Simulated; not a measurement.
# CH3BF3Ge+ (SMILES [CH3][Ge+]([F])[B](F)F) at BLYP/6-31G

We compute molecular dynamics of CH3BF3Ge+. 

Program for the calculation: unnamed code.

### Step 1. The structure to begin with

CH3BF3Ge+: 9 atoms, total charge +1, spin state singlet. As SMILES, `[CH3][Ge+]([F])[B](F)F`. Geometry: a GFN2-xTB relaxation, a rough one for these elements and not checked as a minimum. The run starts from this shape.

Bond lengths: C1–Ge2 2.003 Å, Ge2–F3 1.729 Å, Ge2–B4 2.228 Å, B4–F5 1.274 Å, B4–F6 1.276 Å, C1–H7 1.092 Å, C1–H8 1.097 Å, C1–H9 1.097 Å. Some angles: C1–Ge2–F3 103.8°, C1–Ge2–B4 154.9°, F3–Ge2–B4 101.3°, Ge2–B4–F5 115.3°, Ge2–B4–F6 119.5°, F5–B4–F6 125.2°, Ge2–C1–H7 111.8°, Ge2–C1–H8 107.1°, Ge2–C1–H9 107.2°, H7–C1–H8 110.9°.

### Step 2. Molecular dynamics at BLYP/6-31G

File input.yaml:

```yaml
crystal:
  periodic: [false, false, false]
  atoms:
    - {symbol: C, position_ang: [-1.827570, -0.232630, -0.019740]}
    - {symbol: Ge, position_ang: [0.127990, 0.202360, -0.000590]}
    - {symbol: F, position_ang: [0.165210, 1.931220, -0.020140]}
    - {symbol: B, position_ang: [2.303130, -0.280720, 0.029180]}
    - {symbol: F, position_ang: [3.084040, 0.724700, 0.087070]}
    - {symbol: F, position_ang: [2.676590, -1.500590, -0.012720]}
    - {symbol: H, position_ang: [-2.003290, -1.308940, -0.075000]}
    - {symbol: H, position_ang: [-2.263930, 0.280640, -0.885140]}
    - {symbol: H, position_ang: [-2.262170, 0.183950, 0.897070]}
basis:
  gaussian: {orbitals: 6-31G}
total_charge: 1
hamiltonian: {xc: {name: BLYP}}
md:
  timestep: 1 fs
  n_steps: 80
  ensemble: nve_milne
  temperature: 500
  initial_velocities: maxwell_boltzmann
  seed: 65
```

Started as:

```sh
dft run input.yaml --threads 1 --pin off --max-ram 2610MiB --events-out events.jsonl --progress --plain --runs-dir runs
```

Standard output:

```text
Warning: RAYON_NUM_THREADS=1 ignored (pool sized by the plan → 1); use --threads N
Functional definition: BLYP
  name "BLYP"
  parameter beta = 0.0042
  parameter a = 0.04918
  parameter b = 0.132
  parameter c = 0.2533
  parameter d = 0.349
  exchange = b88_x(beta = beta)
  correlation = lyp_c(a = a, b = b, c = c, d = d)
1068 factors; their error is unknown
mean field evaluation 1: about -66395.1485 eV, gradient 1.0e2 eV
mean field evaluation 2: about -66219.3709 eV, gradient 2.9e2 eV
mean field evaluation 4: about -66413.6444 eV, gradient 2.7e1 eV
mean field evaluation 8: about -66414.8929 eV, gradient 5.8e-1 eV
mean field evaluation 16: about -66414.8358 eV, gradient 1.4e-3 eV
mean field -66414.83580516 eV, -2440.7001982471 hartree, gradient 1.1e-5 eV, S^2 0.000000; 0 other end points of the search recorded, 0 dependent functions left out
the calculation of the forces begins
reference -66414.83611361 eV, -2440.7002095823 hartree; 36, 36 occupied and 44, 44 virtual orbitals, 1068 factors
md step     0: t =     0.00 fs  T =   500.0 K  F+E_penalty+E_count = -66414.83580516 eV  E_kin = 0.452410 eV  conserved = -66414.38339516 eV  (29 SCF iters)
these checks for a lower state are left out or cut short: starts, cluster_reference, orbital_swaps, neighbouring_geometries, increment
1068 factors; their error is unknown
mean field -66414.87436949 eV, -2440.7016154601 hartree, gradient 4.6e-5 eV, S^2 0.000000; 0 other end points of the search recorded, 0 dependent functions left out
the calculation of the forces begins
reference -66414.87467743 eV, -2440.7016267766 hartree; 36, 36 occupied and 44, 44 virtual orbitals, 1068 factors
md step     1: t =     1.00 fs  T =   543.6 K  F+E_penalty+E_count = -66414.87436949 eV  E_kin = 0.491842 eV  conserved = -66414.38252719 eV  (28 SCF iters)
these checks for a lower state are left out or cut short: starts, cluster_reference, orbital_swaps, neighbouring_geometries, increment
1068 factors; their error is unknown
mean field -66414.90493541 eV, -2440.7027387367 hartree, gradient 4.5e-5 eV, S^2 0.000000; 0 other end points of the search recorded, 0 dependent functions left out
the calculation of the forces begins
reference -66414.90524278 eV, -2440.7027500324 hartree; 36, 36 occupied and 44, 44 virtual orbitals, 1068 factors
md step     2: t =     2.00 fs  T =   576.5 K  F+E_penalty+E_count = -66414.90493541 eV  E_kin = 0.521599 eV  conserved = -66414.38333654 eV  (27 SCF iters)
[... from here on, the SCF cycles and remarks between the steps are left out ...]
md step     3: t =     3.00 fs  T =   620.1 K  F+E_penalty+E_count = -66414.94458625 eV  E_kin = 0.561050 eV  conserved = -66414.38353629 eV  (28 SCF iters)
md step     4: t =     4.00 fs  T =   656.6 K  F+E_penalty+E_count = -66414.97804769 eV  E_kin = 0.594114 eV  conserved = -66414.38393385 eV  (28 SCF iters)
md step     5: t =     5.00 fs  T =   658.1 K  F+E_penalty+E_count = -66414.97896218 eV  E_kin = 0.595477 eV  conserved = -66414.38348546 eV  (28 SCF iters)
md step     6: t =     6.00 fs  T =   619.4 K  F+E_penalty+E_count = -66414.94299513 eV  E_kin = 0.560411 eV  conserved = -66414.38258377 eV  (28 SCF iters)
md step     7: t =     7.00 fs  T =   561.1 K  F+E_penalty+E_count = -66414.89125123 eV  E_kin = 0.507658 eV  conserved = -66414.38359345 eV  (27 SCF iters)
md step     8: t =     8.00 fs  T =   511.3 K  F+E_penalty+E_count = -66414.84605008 eV  E_kin = 0.462637 eV  conserved = -66414.38341310 eV  (28 SCF iters)
md step     9: t =     9.00 fs  T =   478.3 K  F+E_penalty+E_count = -66414.81633593 eV  E_kin = 0.432736 eV  conserved = -66414.38360035 eV  (28 SCF iters)
md step    10: t =    10.00 fs  T =   455.8 K  F+E_penalty+E_count = -66414.79519508 eV  E_kin = 0.412461 eV  conserved = -66414.38273428 eV  (29 SCF iters)
md step    11: t =    11.00 fs  T =   421.2 K  F+E_penalty+E_count = -66414.76440034 eV  E_kin = 0.381119 eV  conserved = -66414.38328138 eV  (27 SCF iters)
md step    12: t =    12.00 fs  T =   368.4 K  F+E_penalty+E_count = -66414.71762667 eV  E_kin = 0.333377 eV  conserved = -66414.38424999 eV  (28 SCF iters)
md step    13: t =    13.00 fs  T =   321.4 K  F+E_penalty+E_count = -66414.67403210 eV  E_kin = 0.290830 eV  conserved = -66414.38320214 eV  (27 SCF iters)
md step    14: t =    14.00 fs  T =   307.4 K  F+E_penalty+E_count = -66414.66155304 eV  E_kin = 0.278163 eV  conserved = -66414.38338981 eV  (28 SCF iters)
md step    15: t =    15.00 fs  T =   323.1 K  F+E_penalty+E_count = -66414.67568864 eV  E_kin = 0.292383 eV  conserved = -66414.38330587 eV  (27 SCF iters)
md step    16: t =    16.00 fs  T =   337.2 K  F+E_penalty+E_count = -66414.68916127 eV  E_kin = 0.305073 eV  conserved = -66414.38408844 eV  (27 SCF iters)
md step    17: t =    17.00 fs  T =   342.0 K  F+E_penalty+E_count = -66414.69237510 eV  E_kin = 0.309425 eV  conserved = -66414.38294977 eV  (28 SCF iters)
md step    18: t =    18.00 fs  T =   349.2 K  F+E_penalty+E_count = -66414.69892674 eV  E_kin = 0.315959 eV  conserved = -66414.38296732 eV  (29 SCF iters)
md step    19: t =    19.00 fs  T =   378.2 K  F+E_penalty+E_count = -66414.72566296 eV  E_kin = 0.342194 eV  conserved = -66414.38346873 eV  (29 SCF iters)
md step    20: t =    20.00 fs  T =   429.8 K  F+E_penalty+E_count = -66414.77252892 eV  E_kin = 0.388922 eV  conserved = -66414.38360683 eV  (31 SCF iters)
md step    21: t =    21.00 fs  T =   485.5 K  F+E_penalty+E_count = -66414.82269526 eV  E_kin = 0.439304 eV  conserved = -66414.38339098 eV  (29 SCF iters)
md step    22: t =    22.00 fs  T =   516.6 K  F+E_penalty+E_count = -66414.84999941 eV  E_kin = 0.467406 eV  conserved = -66414.38259302 eV  (28 SCF iters)
md step    23: t =    23.00 fs  T =   506.6 K  F+E_penalty+E_count = -66414.84243589 eV  E_kin = 0.458412 eV  conserved = -66414.38402393 eV  (29 SCF iters)
md step    24: t =    24.00 fs  T =   479.4 K  F+E_penalty+E_count = -66414.81747112 eV  E_kin = 0.433766 eV  conserved = -66414.38370554 eV  (27 SCF iters)
md step    25: t =    25.00 fs  T =   458.0 K  F+E_penalty+E_count = -66414.79796966 eV  E_kin = 0.414369 eV  conserved = -66414.38360105 eV  (27 SCF iters)
md step    26: t =    26.00 fs  T =   437.5 K  F+E_penalty+E_count = -66414.77904915 eV  E_kin = 0.395892 eV  conserved = -66414.38315742 eV  (27 SCF iters)
md step    27: t =    27.00 fs  T =   392.5 K  F+E_penalty+E_count = -66414.73842788 eV  E_kin = 0.355166 eV  conserved = -66414.38326193 eV  (27 SCF iters)
md step    28: t =    28.00 fs  T =   325.9 K  F+E_penalty+E_count = -66414.67865944 eV  E_kin = 0.294908 eV  conserved = -66414.38375193 eV  (27 SCF iters)
md step    29: t =    29.00 fs  T =   269.1 K  F+E_penalty+E_count = -66414.62652244 eV  E_kin = 0.243448 eV  conserved = -66414.38307443 eV  (28 SCF iters)
md step    30: t =    30.00 fs  T =   251.1 K  F+E_penalty+E_count = -66414.61043820 eV  E_kin = 0.227185 eV  conserved = -66414.38325275 eV  (27 SCF iters)
md step    31: t =    31.00 fs  T =   283.8 K  F+E_penalty+E_count = -66414.63991252 eV  E_kin = 0.256767 eV  conserved = -66414.38314560 eV  (27 SCF iters)
md step    32: t =    32.00 fs  T =   350.1 K  F+E_penalty+E_count = -66414.70065462 eV  E_kin = 0.316823 eV  conserved = -66414.38383206 eV  (27 SCF iters)
md step    33: t =    33.00 fs  T =   422.8 K  F+E_penalty+E_count = -66414.76581882 eV  E_kin = 0.382575 eV  conserved = -66414.38324341 eV  (27 SCF iters)
md step    34: t =    34.00 fs  T =   479.5 K  F+E_penalty+E_count = -66414.81690148 eV  E_kin = 0.433894 eV  conserved = -66414.38300703 eV  (26 SCF iters)
md step    35: t =    35.00 fs  T =   530.9 K  F+E_penalty+E_count = -66414.86423081 eV  E_kin = 0.480339 eV  conserved = -66414.38389152 eV  (26 SCF iters)
md step    36: t =    36.00 fs  T =   595.4 K  F+E_penalty+E_count = -66414.92254746 eV  E_kin = 0.538687 eV  conserved = -66414.38386085 eV  (27 SCF iters)
md step    37: t =    37.00 fs  T =   654.6 K  F+E_penalty+E_count = -66414.97609753 eV  E_kin = 0.592287 eV  conserved = -66414.38381045 eV  (27 SCF iters)
md step    38: t =    38.00 fs  T =   671.5 K  F+E_penalty+E_count = -66414.99015863 eV  E_kin = 0.607609 eV  conserved = -66414.38254985 eV  (27 SCF iters)
md step    39: t =    39.00 fs  T =   630.9 K  F+E_penalty+E_count = -66414.95446353 eV  E_kin = 0.570881 eV  conserved = -66414.38358264 eV  (27 SCF iters)
md step    40: t =    40.00 fs  T =   560.2 K  F+E_penalty+E_count = -66414.89045384 eV  E_kin = 0.506852 eV  conserved = -66414.38360162 eV  (27 SCF iters)
md step    41: t =    41.00 fs  T =   487.9 K  F+E_penalty+E_count = -66414.82466072 eV  E_kin = 0.441466 eV  conserved = -66414.38319448 eV  (27 SCF iters)
md step    42: t =    42.00 fs  T =   428.8 K  F+E_penalty+E_count = -66414.77119712 eV  E_kin = 0.388020 eV  conserved = -66414.38317687 eV  (27 SCF iters)
md step    43: t =    43.00 fs  T =   376.1 K  F+E_penalty+E_count = -66414.72340974 eV  E_kin = 0.340270 eV  conserved = -66414.38314005 eV  (30 SCF iters)
md step    44: t =    44.00 fs  T =   312.0 K  F+E_penalty+E_count = -66414.66633448 eV  E_kin = 0.282302 eV  conserved = -66414.38403288 eV  (28 SCF iters)
md step    45: t =    45.00 fs  T =   239.7 K  F+E_penalty+E_count = -66414.60004604 eV  E_kin = 0.216850 eV  conserved = -66414.38319627 eV  (28 SCF iters)
md step    46: t =    46.00 fs  T =   189.4 K  F+E_penalty+E_count = -66414.55489398 eV  E_kin = 0.171378 eV  conserved = -66414.38351580 eV  (28 SCF iters)
md step    47: t =    47.00 fs  T =   196.9 K  F+E_penalty+E_count = -66414.56174741 eV  E_kin = 0.178159 eV  conserved = -66414.38358802 eV  (28 SCF iters)
md step    48: t =    48.00 fs  T =   246.7 K  F+E_penalty+E_count = -66414.60739170 eV  E_kin = 0.223255 eV  conserved = -66414.38413710 eV  (28 SCF iters)
md step    49: t =    49.00 fs  T =   303.3 K  F+E_penalty+E_count = -66414.65773206 eV  E_kin = 0.274415 eV  conserved = -66414.38331689 eV  (27 SCF iters)
md step    50: t =    50.00 fs  T =   349.0 K  F+E_penalty+E_count = -66414.69843229 eV  E_kin = 0.315805 eV  conserved = -66414.38262713 eV  (28 SCF iters)
md step    51: t =    51.00 fs  T =   394.3 K  F+E_penalty+E_count = -66414.74039350 eV  E_kin = 0.356751 eV  conserved = -66414.38364232 eV  (27 SCF iters)
md step    52: t =    52.00 fs  T =   453.1 K  F+E_penalty+E_count = -66414.79342557 eV  E_kin = 0.409961 eV  conserved = -66414.38346428 eV  (28 SCF iters)
md step    53: t =    53.00 fs  T =   519.7 K  F+E_penalty+E_count = -66414.85385719 eV  E_kin = 0.470258 eV  conserved = -66414.38359949 eV  (27 SCF iters)
md step    54: t =    54.00 fs  T =   575.0 K  F+E_penalty+E_count = -66414.90286972 eV  E_kin = 0.520277 eV  conserved = -66414.38259282 eV  (27 SCF iters)
md step    55: t =    55.00 fs  T =   586.4 K  F+E_penalty+E_count = -66414.91411425 eV  E_kin = 0.530550 eV  conserved = -66414.38356388 eV  (26 SCF iters)
md step    56: t =    56.00 fs  T =   546.2 K  F+E_penalty+E_count = -66414.87836435 eV  E_kin = 0.494183 eV  conserved = -66414.38418175 eV  (26 SCF iters)
md step    57: t =    57.00 fs  T =   480.0 K  F+E_penalty+E_count = -66414.81744858 eV  E_kin = 0.434305 eV  conserved = -66414.38314332 eV  (26 SCF iters)
md step    58: t =    58.00 fs  T =   424.2 K  F+E_penalty+E_count = -66414.76726102 eV  E_kin = 0.383856 eV  conserved = -66414.38340510 eV  (26 SCF iters)
md step    59: t =    59.00 fs  T =   387.8 K  F+E_penalty+E_count = -66414.73445237 eV  E_kin = 0.350907 eV  conserved = -66414.38354499 eV  (27 SCF iters)
md step    60: t =    60.00 fs  T =   354.0 K  F+E_penalty+E_count = -66414.70445138 eV  E_kin = 0.320315 eV  conserved = -66414.38413684 eV  (27 SCF iters)
md step    61: t =    61.00 fs  T =   324.7 K  F+E_penalty+E_count = -66414.67658836 eV  E_kin = 0.293814 eV  conserved = -66414.38277389 eV  (27 SCF iters)
md step    62: t =    62.00 fs  T =   316.0 K  F+E_penalty+E_count = -66414.66912008 eV  E_kin = 0.285941 eV  conserved = -66414.38317950 eV  (27 SCF iters)
md step    63: t =    63.00 fs  T =   349.8 K  F+E_penalty+E_count = -66414.70007460 eV  E_kin = 0.316520 eV  conserved = -66414.38355454 eV  (27 SCF iters)
md step    64: t =    64.00 fs  T =   426.4 K  F+E_penalty+E_count = -66414.76940179 eV  E_kin = 0.385777 eV  conserved = -66414.38362484 eV  (27 SCF iters)
md step    65: t =    65.00 fs  T =   525.3 K  F+E_penalty+E_count = -66414.85863214 eV  E_kin = 0.475297 eV  conserved = -66414.38333532 eV  (27 SCF iters)
md step    66: t =    66.00 fs  T =   611.3 K  F+E_penalty+E_count = -66414.93588621 eV  E_kin = 0.553162 eV  conserved = -66414.38272457 eV  (29 SCF iters)
md step    67: t =    67.00 fs  T =   658.2 K  F+E_penalty+E_count = -66414.97961621 eV  E_kin = 0.595535 eV  conserved = -66414.38408077 eV  (26 SCF iters)
md step    68: t =    68.00 fs  T =   677.7 K  F+E_penalty+E_count = -66414.99700027 eV  E_kin = 0.613217 eV  conserved = -66414.38378355 eV  (27 SCF iters)
md step    69: t =    69.00 fs  T =   688.6 K  F+E_penalty+E_count = -66415.00675578 eV  E_kin = 0.623075 eV  conserved = -66414.38368050 eV  (28 SCF iters)
md step    70: t =    70.00 fs  T =   686.9 K  F+E_penalty+E_count = -66415.00453775 eV  E_kin = 0.621546 eV  conserved = -66414.38299221 eV  (28 SCF iters)
md step    71: t =    71.00 fs  T =   647.4 K  F+E_penalty+E_count = -66414.96940758 eV  E_kin = 0.585736 eV  conserved = -66414.38367127 eV  (29 SCF iters)
md step    72: t =    72.00 fs  T =   573.1 K  F+E_penalty+E_count = -66414.90224089 eV  E_kin = 0.518512 eV  conserved = -66414.38372891 eV  (28 SCF iters)
md step    73: t =    73.00 fs  T =   487.5 K  F+E_penalty+E_count = -66414.82412091 eV  E_kin = 0.441110 eV  conserved = -66414.38301101 eV  (27 SCF iters)
md step    74: t =    74.00 fs  T =   414.8 K  F+E_penalty+E_count = -66414.75863813 eV  E_kin = 0.375336 eV  conserved = -66414.38330176 eV  (28 SCF iters)
md step    75: t =    75.00 fs  T =   368.4 K  F+E_penalty+E_count = -66414.71660290 eV  E_kin = 0.333377 eV  conserved = -66414.38322639 eV  (27 SCF iters)
md step    76: t =    76.00 fs  T =   343.3 K  F+E_penalty+E_count = -66414.69461018 eV  E_kin = 0.310625 eV  conserved = -66414.38398566 eV  (27 SCF iters)
md step    77: t =    77.00 fs  T =   329.2 K  F+E_penalty+E_count = -66414.68090259 eV  E_kin = 0.297895 eV  conserved = -66414.38300786 eV  (28 SCF iters)
md step    78: t =    78.00 fs  T =   316.8 K  F+E_penalty+E_count = -66414.66971846 eV  E_kin = 0.286612 eV  conserved = -66414.38310596 eV  (27 SCF iters)
md step    79: t =    79.00 fs  T =   322.6 K  F+E_penalty+E_count = -66414.67594787 eV  E_kin = 0.291929 eV  conserved = -66414.38401876 eV  (28 SCF iters)
these checks for a lower state are left out or cut short: starts, cluster_reference, orbital_swaps, neighbouring_geometries, increment
1068 factors; their error is unknown
mean field evaluation 480: about -66414.7140 eV, gradient 9.6e-2 eV
mean field -66414.71403916 eV, -2440.6957234290 hartree, gradient 4.2e-5 eV, S^2 0.000000; 0 other end points of the search recorded, 0 dependent functions left out
the calculation of the forces begins
reference -66414.71434577 eV, -2440.6957346970 hartree; 36, 36 occupied and 44, 44 virtual orbitals, 1068 factors
1068 factors; their error is unknown
mean field -66414.71403916 eV, -2440.6957234290 hartree, gradient 4.2e-5 eV, S^2 0.000000; 1 other end points of the search recorded, 0 dependent functions left out
the calculation of the forces begins
reference -66414.71434577 eV, -2440.6957346970 hartree; 36, 36 occupied and 44, 44 virtual orbitals, 1068 factors
md step    80: t =    80.00 fs  T =   364.9 K  F+E_penalty+E_count = -66414.71403916 eV  E_kin = 0.330183 eV  conserved = -66414.38385660 eV  (30 SCF iters)
Total energy: -66414.71434577 eV, -2440.6957346970 hartree
Atom 0 at    -1.612881    -0.436890     0.199843 Å, force    -0.357917    -1.345799     0.654200 eV/Å
Atom 1 at     0.109217     0.258608     0.004307 Å, force     1.259055     1.281632    -0.267047 eV/Å
Atom 2 at     0.241699     2.003426    -0.376013 Å, force    -0.278558    -0.650324     0.129299 eV/Å
Atom 3 at     2.160236    -0.305840     0.108770 Å, force     2.910251    -0.707473    -0.293856 eV/Å
Atom 4 at     3.054330     0.749960     0.443520 Å, force    -1.787780    -2.170644    -0.573706 eV/Å
Atom 5 at     2.613619    -1.615300    -0.261723 Å, force    -1.120763     2.819182     0.869870 eV/Å
Atom 6 at    -1.631232    -1.437062    -0.254701 Å, force     0.035912    -0.259082    -0.032208 eV/Å
Atom 7 at    -2.408479     0.128690    -0.216489 Å, force    -0.801912     1.087252    -0.744160 eV/Å
Atom 8 at    -1.857546    -0.560516     1.267508 Å, force     0.141712    -0.054744     0.257608 eV/Å
Dipole moment:    -0.971619    -0.574914     0.181453 e Å
```

Run time: 3.5 min. Hardware: 1 thread of Arm Neoverse V2, shared host; peak memory 0.12 GiB.

The path in brief:

| step | potential energy change (eV) | largest force (eV/Å) | temperature (K) |
| --- | --- | --- | --- |
| 0 | 0.0000 | 3.4061 | 500 |
| 4 | -0.1422 | 1.2223 | 657 |
| 8 | -0.0102 | 2.3798 | 511 |
| 12 | 0.1182 | 3.1959 | 368 |
| 16 | 0.1466 | 3.0323 | 337 |
| 20 | 0.0633 | 2.1549 | 430 |
| 24 | 0.0183 | 2.1567 | 479 |
| 28 | 0.1571 | 3.4619 | 326 |
| 32 | 0.1352 | 3.6021 | 350 |
| 36 | -0.0867 | 1.8446 | 595 |
| 40 | -0.0546 | 1.6047 | 560 |
| 44 | 0.1695 | 3.5057 | 312 |
| 48 | 0.2284 | 4.1967 | 247 |
| 52 | 0.0424 | 2.5871 | 453 |
| 56 | -0.0426 | 2.0606 | 546 |
| 60 | 0.1314 | 4.6565 | 354 |
| 64 | 0.0664 | 3.8360 | 426 |
| 68 | -0.1612 | 1.8766 | 678 |
| 72 | -0.0664 | 2.2105 | 573 |
| 76 | 0.1412 | 3.5626 | 343 |
| 80 | 0.1218 | 3.1560 | 365 |

### Step 3. What came out

At BLYP/6-31G:

| quantity | value |
| --- | --- |
| potential energy of the last frame | -2440.69573 Eh |

Mulliken charges run from -0.67 on C1 to +0.91 on Ge2.
